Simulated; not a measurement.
# Si3S2: from a guess to a relaxed structure, part 2 of 3

Aim: relax a trial structure of Si3S2 and see where it ends.

DFT PBE, scalar-relativistic, plane waves, PAW. Earlier steps stand in the parts before.

### Step 4. Another rough relaxation

The end of the coarse run is made exact in the group found at a tolerance of 0.06 Å and reduced to its primitive cell.

The input, input.yaml:

```yaml
crystal:
  lattice:
    - [-2.409636277, 2.409636277, 3.6631991182]
    - [2.409636277, -2.409636277, 3.6631991182]
    - [2.409636277, 2.409636277, -3.6631991182]
  atoms:
    - { symbol: Si, position: [0.6672030921, 0.6672030921, 0.0] }
    - { symbol: Si, position: [0.3327969079, 0.3327969079, 0.0] }
    - { symbol: Si, position: [0.0, 0.0, 0.0] }
    - { symbol: S, position: [0.75, 0.25, 0.5] }
    - { symbol: S, position: [0.25, 0.75, 0.5] }
basis:
  ecutwfc: 420
kpoints:
  mp_grid: { grid: [6, 6, 6] }
hamiltonian:
  xc: pbe
scf:
  occupations: { method: gaussian, width: 0.1 }
  lower_state_search: "off"
output:
  forces: true
  stress: true
  eigenvalues: true
relax:
  adjacent_minimum: "off"
  f_tol: 0.04
  max_steps: 70
  cell: { stress_tol: 0.4 }
```

On the command line:

```console
dft run input.yaml --threads 1 --pin off --max-ram 2560MiB --backend cpu --events-out ev --progress --plain --runs-dir out
```

The program printed:

```text
Warning: RAYON_NUM_THREADS=1 ignored (pool sized by the plan → 1); use --threads N
Engine: dft, x86_64-unknown-linux-gnu
Pseudopotentials: kind: paw
Pseudopotential: Si, paw, valence charge 4, recommended cutoff 420 eV (normal), Si.paw
Pseudopotential: S, paw, valence charge 6, recommended cutoff 420 eV (normal), S.paw
Functional definition: PBE
  parameter kappa = 0.804
  parameter beta = 0.06672455060314922
  exchange = pbe_x(kappa = kappa, mu = beta*pi^2/3)
  correlation = pbe_c(beta = beta)
Crystal: 5 atoms, lattice volume = 85.079 Å³
Basis set: ecut = 420 eV, 1633 PW (Γ), exchange–correlation on 72×72×72 points (8 copies of the dense FFT grid, shifted against one another)
Bands: 17, of which v1, the nominal top of the filled ones, is band 12 counted from 1 (11 counted from 0)
Symmetry: 16 space group operations
Space group: I4/mmm (ITA 139), of the structure as read, at distance tolerance 4.4e-5 Å
k-points: 30 of 216
Non-local potential: Si, projectors of the file, l = 0: 2, l = 1: 2, l = 2: 2
Non-local potential: S, projectors of the file, l = 0: 2, l = 1: 2, l = 2: 2
PAW form: soft (Blöchl's): semilocal exchange-correlation on the pseudo side does not see the compensation charge
PAW one-centre angular grid: Si, 110 points (default); XC on 64 Gauss nodes
PAW one-centre angular grid: S, 110 points (default); XC on 64 Gauss nodes
Initial density: superposition of atomic densities (neutral atoms: chi_scale 0, normalization atom), corrected by the library's trained network
Initial wavefunctions: pseudopotential atomic-orbital guess
Functional: x = pbe(κ = 0.804, μ = 0.2195149727645171), c = pbe(β = 0.06672455060314922)
SCF iter   1: F=—  HF=-3709.888277 eV  |F-HF|=—  |Δ(HF+E_count)|=         —  Δρ=3.07e-3  dr2=5.46e-3  ethr=1.77e-3  ⟨swp⟩=5.8  Hψ=2901  notcnv=0
preconditioner: auto → Kerker (q_TF=auto, 2.209 Å⁻¹)  [metal: Δε(μ)=0.061 eV  Ē_g=8.593 eV  σ=0.100 eV  W_gap=0.33  n_scr=14 (ndim 8)  ℏωp=19.7 eV  f_vac=0.000  D(μ)=2.41/eV (n_scr^D=14)]
SCF iter   2: F=—  HF=-3709.888387 eV  |F-HF|=—  |Δ(HF+E_count)|=   1.10e-4  Δρ=1.86e-3  dr2=2.04e-3  ethr=2.27e-5  ⟨swp⟩=2.0  Hψ=936  notcnv=0
SCF iter   3: F=—  HF=-3709.888524 eV  |F-HF|=—  |Δ(HF+E_count)|=   1.38e-4  Δρ=2.27e-4  dr2=4.22e-5  ethr=8.49e-6  ⟨swp⟩=2.6  Hψ=804  notcnv=0
SCF iter   4: F=—  HF=-3709.888545 eV  |F-HF|=—  |Δ(HF+E_count)|=   2.10e-5  Δρ=1.09e-4  dr2=8.65e-6  ethr=1.76e-7  ⟨swp⟩=2.2  Hψ=826  notcnv=0
SCF iter   5: F=—  HF=-3709.888546 eV  |F-HF|=—  |Δ(HF+E_count)|=   1.72e-7  Δρ=1.71e-5  dr2=2.20e-7  ethr=3.61e-8  ⟨swp⟩=2.4  Hψ=850  notcnv=0
SCF iter   6: F=-3709.888546 eV  HF=-3709.888546 eV  |F-HF|=1.00e-8  |Δ(HF+E_count)|=   9.78e-8  Δρ=4.98e-6  dr2=2.48e-8  ethr=4.17e-10  ⟨swp⟩=7.0  Hψ=2564  notcnv=0
SCF 1 converged in 6 iterations: F = -3709.888546 eV  dr2 = 2.48e-8
relax step   1: F+E_penalty+E_count = -3709.88854570 eV  Δ(F+E_penalty+E_count) = +0.000e0 eV  max|allowed force component| = 6.818e-2 eV/Å  Δτ_max = 0.0000 Å  P = +0.654 GPa  Ω = 85.079 Å³  (6 SCF iters, dr2 threshold 1.00e-7 eV, accepted)
Crystal: 5 atoms, lattice volume = 85.648 Å³
Basis set: ecut = 420 eV, 1665 PW (Γ), exchange–correlation on 72×72×72 points (8 copies of the dense FFT grid, shifted against one another)
Initial density: handed on by an earlier stage of this run
Initial wavefunctions: those handed on with the density
iter 1 solved again at ethr=1.31e-6 eV; its pass at ethr=3.10e-3 eV (dr2=3.14e-4 eV) is discarded
SCF iter   1: F=—  HF=-3709.890604 eV  |F-HF|=—  |Δ(HF+E_count)|=         —  Δρ=5.21e-4  dr2=3.25e-4  ethr=1.31e-6  ⟨swp⟩=2.8  Hψ=3154  notcnv=0
preconditioner: auto → Kerker (q_TF=auto, 2.207 Å⁻¹)  [metal: Δε(μ)=0.066 eV  Ē_g=8.565 eV  σ=0.100 eV  W_gap=0.35  n_scr=14 (ndim 8)  ℏωp=19.7 eV  f_vac=0.000  D(μ)=2.32/eV (n_scr^D=14)]
SCF iter   2: F=—  HF=-3709.890560 eV  |F-HF|=—  |Δ(HF+E_count)|=   4.36e-5  Δρ=2.67e-4  dr2=7.24e-5  ethr=1.31e-6  ⟨swp⟩=2.0  Hψ=745  notcnv=0
SCF iter   3: F=—  HF=-3709.890544 eV  |F-HF|=—  |Δ(HF+E_count)|=   1.62e-5  Δρ=6.18e-5  dr2=3.75e-6  ethr=3.02e-7  ⟨swp⟩=2.6  Hψ=814  notcnv=0
SCF iter   4: F=-3709.890544 eV  HF=-3709.890544 eV  |F-HF|=2.92e-8  |Δ(HF+E_count)|=   2.76e-7  Δρ=1.15e-5  dr2=1.35e-7  ethr=2.08e-9  ⟨swp⟩=5.4  Hψ=2402  notcnv=0
SCF 2 converged in 4 iterations: F = -3709.890544 eV  dr2 = 1.35e-7
relax step   2: F+E_penalty+E_count = -3709.89054388 eV  Δ(F+E_penalty+E_count) = -1.998e-3 eV  max|allowed force component| = 2.188e-2 eV/Å  Δτ_max = 0.0040 Å  P = +0.263 GPa  Ω = 85.648 Å³  energy of the carried Pulay correction = -5.524e-5 eV  (4 SCF iters, dr2 threshold 5.00e-7 eV, accepted)
Initial wavefunctions: pseudopotential atomic-orbital guess (no wavefunctions were taken with the density)
iter 1 solved again at ethr=2.85e-7 eV; its pass at ethr=3.10e-3 eV (dr2=6.84e-5 eV) is discarded
SCF iter   1: F=—  HF=-3709.890573 eV  |F-HF|=—  |Δ(HF+E_count)|=         —  Δρ=1.23e-5  dr2=1.36e-7  ethr=2.85e-7  ⟨swp⟩=3.0  Hψ=4392  notcnv=0
preconditioner: auto → Kerker (q_TF=auto, 2.207 Å⁻¹)  [metal: Δε(μ)=0.062 eV  Ē_g=8.563 eV  σ=0.100 eV  W_gap=0.33  n_scr=14 (ndim 8)  ℏωp=19.7 eV  f_vac=0.000  D(μ)=2.32/eV (n_scr^D=14)]
SCF iter   2: F=—  HF=-3709.890598 eV  |F-HF|=—  |Δ(HF+E_count)|=   2.55e-5  Δρ=8.06e-6  dr2=6.58e-8  ethr=5.67e-10  ⟨swp⟩=1.9  Hψ=642  notcnv=0
SCF iter   3: F=-3709.890598 eV  HF=-3709.890598 eV  |F-HF|=1.24e-9  |Δ(HF+E_count)|=   4.42e-8  Δρ=1.16e-6  dr2=1.52e-9  ethr=1.33e-11  ⟨swp⟩=4.3  Hψ=2685  notcnv=0
SCF 3 converged in 3 iterations: F = -3709.890598 eV  dr2 = 1.52e-9
relax step   3: F+E_penalty+E_count = -3709.89059820 eV  Δ(F+E_penalty+E_count) = -5.432e-5 eV  max|allowed force component| = 2.190e-2 eV/Å  Δτ_max = 0.0000 Å  P = +0.264 GPa  Ω = 85.648 Å³  stress off target by 2.98e-1 GPa  SCF on the basis re-selected at this cell (its energy is not comparable with the rows above)  (3 SCF iters)
basis re-selected at this cell: Δ(F+E_penalty+E_count) = -5.432e-5 eV, ΔP = +0.001 GPa vs the last step (what re-selecting the basis moved, of the pressure what is left beyond the Pulay correction that the steps carried, after the strain that the cell walked since its last selection, with what the two solves' SCF thresholds leave and, on support functions, any second-order correction that the steps lacked; it is no measure of the basis error at this ecutwfc). This SCF's stress stands 2.98e-1 GPa from its target on what of the cell is left free (relax.cell.stress_tol is 4.00e-1 GPa) and its largest allowed force component is 2.19e-2 eV/Å (relax.f_tol is 4.00e-2 eV/Å): within both
SCF converged after 3 iterations
Free energy (F): -3709.890598 eV
Harris-Foulkes:  -3709.890598 eV  (|F-HF|=1.24e-9)
Internal energy: -3709.878987 eV  (E = F + TS)
E sigma→0 (E₀):  -3709.884792 eV
Entropy (-TS):   -0.011612 eV (-2.322 meV/atom)
Fermi energy:    8.570782 eV
--- Per-component energies (eV) ---
  E_band       = 53.396223
  E_kinetic    = 331.882020
  E_local      = -229.136765  (includes V_loc(G=0)·N_el)
  E_nonlocal   = 134.586973
  E_hartree    = 73.358332
  E_xc         = -360.013786
  E_vxc        = -315.416063  (∫ρ·V_xc dr)
  E_paw        = -2736.544353  (= ΣΔE_a)
  E_vpaw       = -15.236877  (= ΣTr[D̂ρ^β])
  E_aug_tail   = 0.000026  (compensation charges beyond the density's cutoff)
  E_ewald      = -924.011434
  E_smearing   = -0.011612  (= −TS)
  E_closure    = -0.000000  (closes the sum)
  Σ components = -3709.890598   (vs F -3709.890598, Δ=0.00e0)
--- Forces (eV/Å), atoms counted from 1 ---
  atom   1  Si     0.00000000     0.00000000     0.02189941
  atom   2  Si     0.00000000    -0.00000000    -0.02189941
  atom   3  Si     0.00000000     0.00000000     0.00000000
  atom   4  S      0.00000000    -0.00000000     0.00000000
  atom   5  S      0.00000000    -0.00000000     0.00000000
  max |Σ_I F_I| component: 3.47e-17 eV/Å
--- Stress (GPa, compression-positive) ---
        0.298229       0.000000       0.000000
        0.000000       0.298229      -0.000000
        0.000000       0.000000       0.197009
  P = ⅓ Tr σ = 0.2645 GPa (2.645 kbar)
--- Band table (eV; the first three rows and the last of 30) ---
  k-point 0: bands = ["-7.1675", "-4.2372", "1.7825", "1.8603", "1.8603", "1.9745", "2.9299", "4.3344", "4.3344", "4.3460", "4.7006", "7.0293", "7.0293", "7.8427", "10.6816", "12.1062", "13.3934"]
  k-point 1: bands = ["-6.8937", "-4.5103", "0.3158", "0.5726", "2.4184", "2.6774", "3.9422", "4.0761", "4.6262", "4.6389", "4.6806", "8.0540", "8.2779", "8.4530", "11.2690", "11.4627", "12.0591"]
  k-point 2: bands = ["-6.1582", "-4.9544", "-1.4482", "-0.6572", "1.7488", "3.1471", "4.6278", "5.2797", "5.3107", "5.5583", "6.7771", "8.9439", "9.7042", "9.9167", "9.9192", "10.5784", "10.5933"]
  k-point 29: bands = ["-6.4623", "-4.5587", "-0.7168", "-0.1795", "1.0261", "1.0261", "4.5201", "4.8915", "4.8915", "6.7666", "7.5480", "10.0204", "10.1610", "10.4975", "10.4975", "12.0498", "12.4841"]
--- Relaxed structure (2 steps of the walk, 2 accepted, 1 SCFs on fresh bases) ---
  F+E_penalty+E_count = -3709.89059820 eV   max|allowed force component| = 2.190e-2 eV/Å   (the final SCF, on the basis selected at the relaxed cell)
  cell:  # Å, volume = 85.6477 Å³
    - [-2.415895829671926, 2.415895829671926, 3.6685889355486188]
    - [2.415895829671926, -2.415895829671926, 3.6685889355486188]
    - [2.415895829671926, 2.415895829671926, -3.6685889355486188]
  atoms:
    - { symbol: Si, position: [0.6677545661658477, 0.6677545661658477, -1.5080103831291584e-34] }
    - { symbol: Si, position: [0.3322454338341522, 0.3322454338341522, -2.0845041441020964e-34] }
    - { symbol: Si, position: [4.792911230915928e-35, -7.770483337092088e-35, -3.3718852220299846e-35] }
    - { symbol: S, position: [0.75, 0.25000000000000006, 0.5] }
    - { symbol: S, position: [0.25000000000000006, 0.75, 0.5] }
```

Run time: 21 s. Hardware: 1 thread of AMD EPYC (Zen 3), shared host; peak memory 0.39 GiB.

Relaxation path:

```
step  energy from step 1 (eV/cell)  largest force component (eV/Å)  pressure (GPa)  volume (Å³)
   1                        0.0000                          0.0682            0.65        85.08
   2                       -0.0020                          0.0219            0.26        85.65
   3                       -0.0021                          0.0219            0.26        85.65
```

Step 1 is the start. Step 3 repeats the geometry before it on a plane-wave basis chosen anew for that cell, so its energy need not be comparable with the rows above.

Lengths and angles in the start's conventional setting:

|  | before | after | change |
| --- | --- | --- | --- |
| a (Å) | 4.819 | 4.832 | +0.3 % |
| b (Å) | 4.819 | 4.832 | +0.3 % |
| c (Å) | 7.326 | 7.337 | +0.1 % |
| volume (Å³/atom) | 17.02 | 17.13 | +0.7 % |
| shortest distance (Å) | 2.438 | 2.438 | 0.0 % |
| space group (0.01 Å) | I4/mmm | I4/mmm | same |

The run keeps the 16 symmetry operations of the start, so it could not have lowered the symmetry.

[end of part 2 of 3]
